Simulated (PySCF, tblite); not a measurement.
# C7H12B2S: geometry, infrared bands and NMR shifts

What infrared bands and NMR shifts should C7H12B2S (`B[C@@H](C)CBc1cccs1`) show?

Computed with tblite 0.8.0 and PySCF 2.14.0, with density-fitted response routines of our own, on a single molecule in the gas phase. Atoms count from 0, in the outputs and in this text.

### 1 The starting structure

22 atoms, charge 0, multiplicity 1; geometry from: force field or distance geometry start.

Bonds of the start (Å): B0–C1 1.60, C1–C2 1.51, C1–C3 1.50, C3–B4 1.57, B4–C5 1.55, C5–C6 1.36, C6–C7 1.35, C7–C8 1.37, C8–S9 1.91, S9–C5 1.73, B0–H10 1.21, B0–H11 1.18, C1–H12 1.09, C2–H13 1.12, C2–H14 1.11, C2–H15 1.10, C3–H16 1.14, C3–H17 1.10, B4–H18 1.18, C6–H19 1.13, C7–H20 1.11, C8–H21 1.06.

### 2 Relaxing the molecule with GFN2-xTB

What the job is given:

```
{"job": {"kind": "relax", "xc": "GFN2-xTB", "basis": "xTB"}, "charge": 0, "multiplicity": 1}
B     -3.062400    -1.615200     0.026100
C     -2.227600    -0.288800    -0.315400
C     -2.746500     0.919100     0.417800
C     -0.780300    -0.581400    -0.066200
B      0.209400     0.605300    -0.328300
C      1.720300     0.250000    -0.380100
C      2.753000     1.013400     0.053200
C      4.016400     0.553900    -0.049700
C      4.218700    -0.682400    -0.604100
S      2.426600    -1.210400    -0.990600
H     -4.213700    -1.402000     0.315200
H     -2.461400    -2.505300     0.512200
H     -2.381900    -0.121900    -1.381800
H     -3.860100     0.795100     0.454400
H     -2.435500     0.972100     1.481300
H     -2.566800     1.860100    -0.128700
H     -0.679700    -0.834300     1.040000
H     -0.422700    -1.452500    -0.627000
H     -0.094900     1.741100    -0.284600
H      2.552100     2.022100     0.513400
H      4.885200     1.155200     0.298800
H      5.141400    -1.173800    -0.758300
```

Launch:

```sh
$ OMP_NUM_THREADS=1 python probes_run.py task.json out
```

This one command runs all jobs of the session in turn.

What it wrote:

```text
step      E/eV     max force
  0    -727.29715    4.040
  1    -727.81332    1.979
  2    -728.01837    1.471
  3    -728.19199    1.180
  4    -728.26048    1.014
  5    -728.31521    0.493
  6    -728.33641    0.390
  7    -728.36153    0.390
  8    -728.37768    0.345
  9    -728.39270    0.219
 10    -728.40209    0.226
 11    -728.40895    0.183
 12    -728.41474    0.199
 13    -728.42165    0.188
 14    -728.42978    0.212
 15    -728.43757    0.178
 16    -728.44360    0.192
 17    -728.44847    0.183
 18    -728.45253    0.140
 19    -728.45540    0.116
 20    -728.45717    0.075
 21    -728.45853    0.107
 22    -728.46001    0.121
 23    -728.46155    0.085
 24    -728.46285    0.082
 25    -728.46397    0.082
 26    -728.46525    0.099
 27    -728.46690    0.115
 28    -728.46873    0.082
 29    -728.47030    0.089
 30    -728.47158    0.084
 31    -728.47286    0.087
 32    -728.47428    0.077
 33    -728.47558    0.086
 34    -728.47653    0.074
 35    -728.47730    0.060
 36    -728.47812    0.074
 37    -728.47909    0.072
 38    -728.48025    0.088
 39    -728.48176    0.101
 40    -728.48399    0.111
 41    -728.48743    0.138
 42    -728.49202    0.155
 43    -728.49680    0.153
 44    -728.50093    0.131
 45    -728.50433    0.109
 46    -728.50619    0.161
 47    -728.50851    0.133
 48    -728.51043    0.082
 49    -728.51332    0.085
 50    -728.51489    0.099
 51    -728.51783    0.103
 52    -728.51964    0.084
 53    -728.52118    0.097
 54    -728.52278    0.100
 55    -728.52454    0.129
 56    -728.52661    0.099
 57    -728.52826    0.061
 58    -728.52900    0.052
 59    -728.53012    0.072
 60    -728.53090    0.056
 61    -728.53142    0.051
 62    -728.53186    0.052
 63    -728.53252    0.062
 64    -728.53373    0.082
 65    -728.53507    0.104
 66    -728.53638    0.097
 67    -728.53763    0.083
 68    -728.53908    0.081
 69    -728.54034    0.087
 70    -728.54143    0.088
 71    -728.54218    0.070
 72    -728.54306    0.063
 73    -728.54407    0.077
 74    -728.54504    0.068
 75    -728.54579    0.073
 76    -728.54644    0.061
 77    -728.54715    0.071
 78    -728.54812    0.075
 79    -728.54927    0.070
 80    -728.55031    0.081
 81    -728.55094    0.045
 82    -728.55137    0.039
 83    -728.55169    0.033
 84    -728.55205    0.033
 85    -728.55224    0.028
 86    -728.55240    0.030
 87    -728.55257    0.029
 88    -728.55278    0.029
 89    -728.55299    0.028
 90    -728.55312    0.022
 91    -728.55320    0.020
 92    -728.55331    0.022
 93    -728.55345    0.029
 94    -728.55362    0.024
 95    -728.55375    0.018
 96    -728.55383    0.020
 97    -728.55393    0.025
 98    -728.55406    0.033
 99    -728.55425    0.026
100    -728.55444    0.024
101    -728.55464    0.030
102    -728.55489    0.036
103    -728.55521    0.043
104    -728.55552    0.042
105    -728.55575    0.033
106    -728.55592    0.027
107    -728.55611    0.032
108    -728.55635    0.036
109    -728.55660    0.034
110    -728.55681    0.031
111    -728.55697    0.030
112    -728.55713    0.025
113    -728.55729    0.022
114    -728.55739    0.017
115    -728.55746    0.018
116    -728.55753    0.021
117    -728.55764    0.024
118    -728.55782    0.031
119    -728.55802    0.028
120    -728.55818    0.025
121    -728.55829    0.022
122    -728.55839    0.025
123    -728.55849    0.022
124    -728.55860    0.022
125    -728.55870    0.029
126    -728.55881    0.027
127    -728.55895    0.028
128    -728.55911    0.024
129    -728.55925    0.025
130    -728.55939    0.025
131    -728.55955    0.027
132    -728.55980    0.034
133    -728.56009    0.035
134    -728.56042    0.045
135    -728.56077    0.041
136    -728.56115    0.041
137    -728.56147    0.038
138    -728.56175    0.036
139    -728.56197    0.034
140    -728.56214    0.025
141    -728.56235    0.030
142    -728.56254    0.033
143    -728.56273    0.031
144    -728.56293    0.032
145    -728.56316    0.040
146    -728.56343    0.029
147    -728.56363    0.027
148    -728.56374    0.020
149    -728.56384    0.022
150    -728.56397    0.024
151    -728.56413    0.028
152    -728.56431    0.027
153    -728.56449    0.031
154    -728.56468    0.027
155    -728.56487    0.029
156    -728.56503    0.025
157    -728.56515    0.020
158    -728.56524    0.021
159    -728.56532    0.018
160    -728.56538    0.018
161    -728.56543    0.016
162    -728.56547    0.014
163    -728.56551    0.017
164    -728.56555    0.013
165    -728.56557    0.011
166    -728.56560    0.012
167    -728.56563    0.013
168    -728.56567    0.018
169    -728.56573    0.019
170    -728.56580    0.019
171    -728.56590    0.027
172    -728.56606    0.038
173    -728.56634    0.048
174    -728.56677    0.071
175    -728.56720    0.072
176    -728.56759    0.071
177    -728.56806    0.045
178    -728.56847    0.041
179    -728.56878    0.052
180    -728.56917    0.047
181    -728.56946    0.026
182    -728.56956    0.036
183    -728.56974    0.035
184    -728.56988    0.028
185    -728.57011    0.029
186    -728.57045    0.034
187    -728.57076    0.041
188    -728.57111    0.036
189    -728.57137    0.062
190    -728.57124    0.089
191    -728.57190    0.061
192    -728.57216    0.036
193    -728.57276    0.042
194    -728.57313    0.052
195    -728.57371    0.049
196    -728.57440    0.053
197    -728.57487    0.064
198    -728.57520    0.065
199    -728.57563    0.076
200    -728.57653    0.065
201    -728.57740    0.069
202    -728.57835    0.071
203    -728.57894    0.073
204    -728.57961    0.069
205    -728.58046    0.062
206    -728.58128    0.085
207    -728.58193    0.085
208    -728.58309    0.085
209    -728.58411    0.055
210    -728.58531    0.061
211    -728.58630    0.064
212    -728.58713    0.078
213    -728.58717    0.118
214    -728.58824    0.044
215    -728.58864    0.039
216    -728.58951    0.071
217    -728.58991    0.068
218    -728.59034    0.052
219    -728.59092    0.046
220    -728.59121    0.038
221    -728.59165    0.043
222    -728.59197    0.043
223    -728.59228    0.041
224    -728.59265    0.056
225    -728.59306    0.047
226    -728.59344    0.058
227    -728.59388    0.069
228    -728.59454    0.075
229    -728.59525    0.073
230    -728.59584    0.062
231    -728.59656    0.082
232    -728.59739    0.074
233    -728.59813    0.067
234    -728.59871    0.055
235    -728.59926    0.041
236    -728.59967    0.040
237    -728.59997    0.036
238    -728.60021    0.036
239    -728.60038    0.034
240    -728.60054    0.041
241    -728.60072    0.036
242    -728.60096    0.032
243    -728.60120    0.041
244    -728.60145    0.035
245    -728.60177    0.035
246    -728.60215    0.041
247    -728.60245    0.037
248    -728.60264    0.041
249    -728.60277    0.025
250    -728.60287    0.019
251    -728.60296    0.017
252    -728.60305    0.016
253    -728.60309    0.013
254    -728.60314    0.013
255    -728.60318    0.016
256    -728.60322    0.014
257    -728.60325    0.012
258    -728.60328    0.011
259    -728.60331    0.013
260    -728.60334    0.016
261    -728.60337    0.012
262    -728.60340    0.013
263    -728.60344    0.015
264    -728.60349    0.017
265    -728.60355    0.021
266    -728.60362    0.018
267    -728.60369    0.021
268    -728.60376    0.023
269    -728.60385    0.022
270    -728.60394    0.018
271    -728.60400    0.016
272    -728.60405    0.013
273    -728.60409    0.016
274    -728.60413    0.014
275    -728.60418    0.017
276    -728.60422    0.019
277    -728.60427    0.019
278    -728.60432    0.011
279    -728.60435    0.011
280    -728.60438    0.013
281    -728.60440    0.015
282    -728.60442    0.011
283    -728.60444    0.010
284    -728.60446    0.009
```

Run time: 2.6 s. Hardware: 1 thread of Arm Neoverse V1, shared host; peak memory 0.18 GiB.

The steps of the relaxation: (not every step is listed)

| step | energy from step 0 (eV) | largest force (eV/Å) |
| --- | --- | --- |
| 0 | 0.0000 | 4.0404 |
| 1 | -0.5162 | 1.9792 |
| 2 | -0.7212 | 1.4711 |
| 3 | -0.8948 | 1.1798 |
| 4 | -0.9633 | 1.0136 |
| 5 | -1.0181 | 0.4929 |
| 6 | -1.0393 | 0.3897 |
| 7 | -1.0644 | 0.3895 |
| 8 | -1.0805 | 0.3450 |
| 35 | -1.1802 | 0.0595 |
| 62 | -1.2347 | 0.0516 |
| 89 | -1.2558 | 0.0282 |
| 116 | -1.2604 | 0.0211 |
| 143 | -1.2656 | 0.0307 |
| 170 | -1.2686 | 0.0186 |
| 197 | -1.2777 | 0.0645 |
| 224 | -1.2955 | 0.0559 |
| 251 | -1.3058 | 0.0170 |
| 278 | -1.3072 | 0.0112 |
| 279 | -1.3072 | 0.0114 |
| 280 | -1.3072 | 0.0127 |
| 281 | -1.3073 | 0.0154 |
| 282 | -1.3073 | 0.0112 |
| 283 | -1.3073 | 0.0097 |
| 284 | -1.3073 | 0.0093 |

Distances of close pairs at the start and the end, largest changes first:

```csv
bond,before (Å),after (Å),change (Å)
C8–S9,1.908,1.708,-0.200
C6–C7,1.348,1.403,+0.055
C1–C3,1.497,1.548,+0.051
C6–H19,1.127,1.076,-0.051
C3–H16,1.139,1.093,-0.046
B0–H10,1.206,1.169,-0.037
C7–H20,1.113,1.076,-0.037
C2–H13,1.121,1.088,-0.033
```

The next job starts from the end point, and lists it.

### 3 Infrared spectrum with GFN2-xTB

What the job is given:

```
{"job": {"kind": "ir", "xc": "GFN2-xTB", "basis": "xTB"}, "charge": 0, "multiplicity": 1}
B     -3.347736    -1.354702    -0.122109
C     -2.226012    -0.254870    -0.199512
C     -2.056759     0.594821     1.065715
C     -0.839422    -0.780942    -0.644234
B      0.207209     0.354838    -0.971114
C      1.633785     0.301362    -0.429571
C      2.676798     1.170016    -0.668405
C      3.872597     0.840933    -0.011867
C      3.750614    -0.288999     0.741397
S      2.181658    -0.959084     0.654172
H     -4.181830    -1.301989     0.695558
H     -3.377796    -2.213876    -0.915459
H     -2.571984     0.422894    -0.996978
H     -3.007865     1.018934     1.379909
H     -1.670057    -0.016132     1.878971
H     -1.352210     1.407300     0.890569
H     -0.478218    -1.475932     0.118432
H     -0.982320    -1.374781    -1.552800
H     -0.091770     1.256124    -1.661478
H      2.569659     2.027842    -1.309225
H      4.782085     1.410566    -0.089308
H      4.499163    -0.764937     1.344918
```

What it wrote:

```text
mode    cm-1     km/mol
  1      13.0      0.19
  2      41.7      0.16
  3      55.1      0.56
  4      91.4      1.73
  5     126.0      0.23
  6     170.7      0.62
  7     219.7      0.14
  8     246.2      0.61
  9     269.9      0.31
 10     359.9      1.38
 11     375.4      0.91
 12     386.0      1.68
 13     436.2      0.03
 14     538.4      0.64
 15     551.8      3.07
 16     642.6      7.08
 17     684.1     20.72
 18     737.7     16.08
 19     751.9     15.84
 20     775.8     55.59
 21     802.3     99.71
 22     813.1      7.90
 23     826.8      0.41
 24     851.7     69.83
 25     858.9      0.41
 26     862.2     37.91
 27     943.9     10.92
 28     970.8     10.61
 29     995.0     29.10
 30    1032.4      1.22
 31    1054.1     15.36
 32    1078.7      5.56
 33    1083.7     18.65
 34    1121.8     17.23
 35    1159.5     47.94
 36    1175.1      7.54
 37    1190.3     54.06
 38    1208.7     17.52
 39    1220.5    183.82
 40    1279.0      7.16
 41    1312.4      5.42
 42    1345.6     51.10
 43    1410.9      1.27
 44    1419.3    107.45
 45    1471.8      3.45
 46    1502.8      4.78
 47    1511.3      2.50
 48    1520.7     68.13
 49    2607.1    143.76
 50    2637.6    122.95
 51    2668.2    140.86
 52    2849.0     39.61
 53    2939.8     40.79
 54    2967.5     50.55
 55    3006.4     46.26
 56    3027.4     54.35
 57    3033.5     33.44
 58    3117.4     12.54
 59    3127.3     36.49
 60    3153.1     10.65
```

Run time: 1.1 s. Hardware: 1 thread of Arm Neoverse V1, shared host; peak memory 0.18 GiB.

Which atoms move in the most intense modes:

```
cm⁻¹  km/mol                                 atoms
 802    99.7  C3 19 %, H18 18 %, B4 16 %, H17 14 %
 852    69.8  B0 23 %, H10 17 %, H11 15 %, C1 12 %
1220   183.8  B4 15 %, H20 12 %, C1 12 %, H12 11 %
1419   107.5    C7 38 %, C6 25 %, C5 16 %, C8 15 %
1521    68.1    C6 25 %, C5 24 %, C7 23 %, C8 19 %
2607   143.8                              H18 92 %
2638   123.0                    H11 56 %, H10 40 %
2668   140.9           H10 52 %, H11 37 %, B0 11 %
```

(Continued in part 2 of 2.)
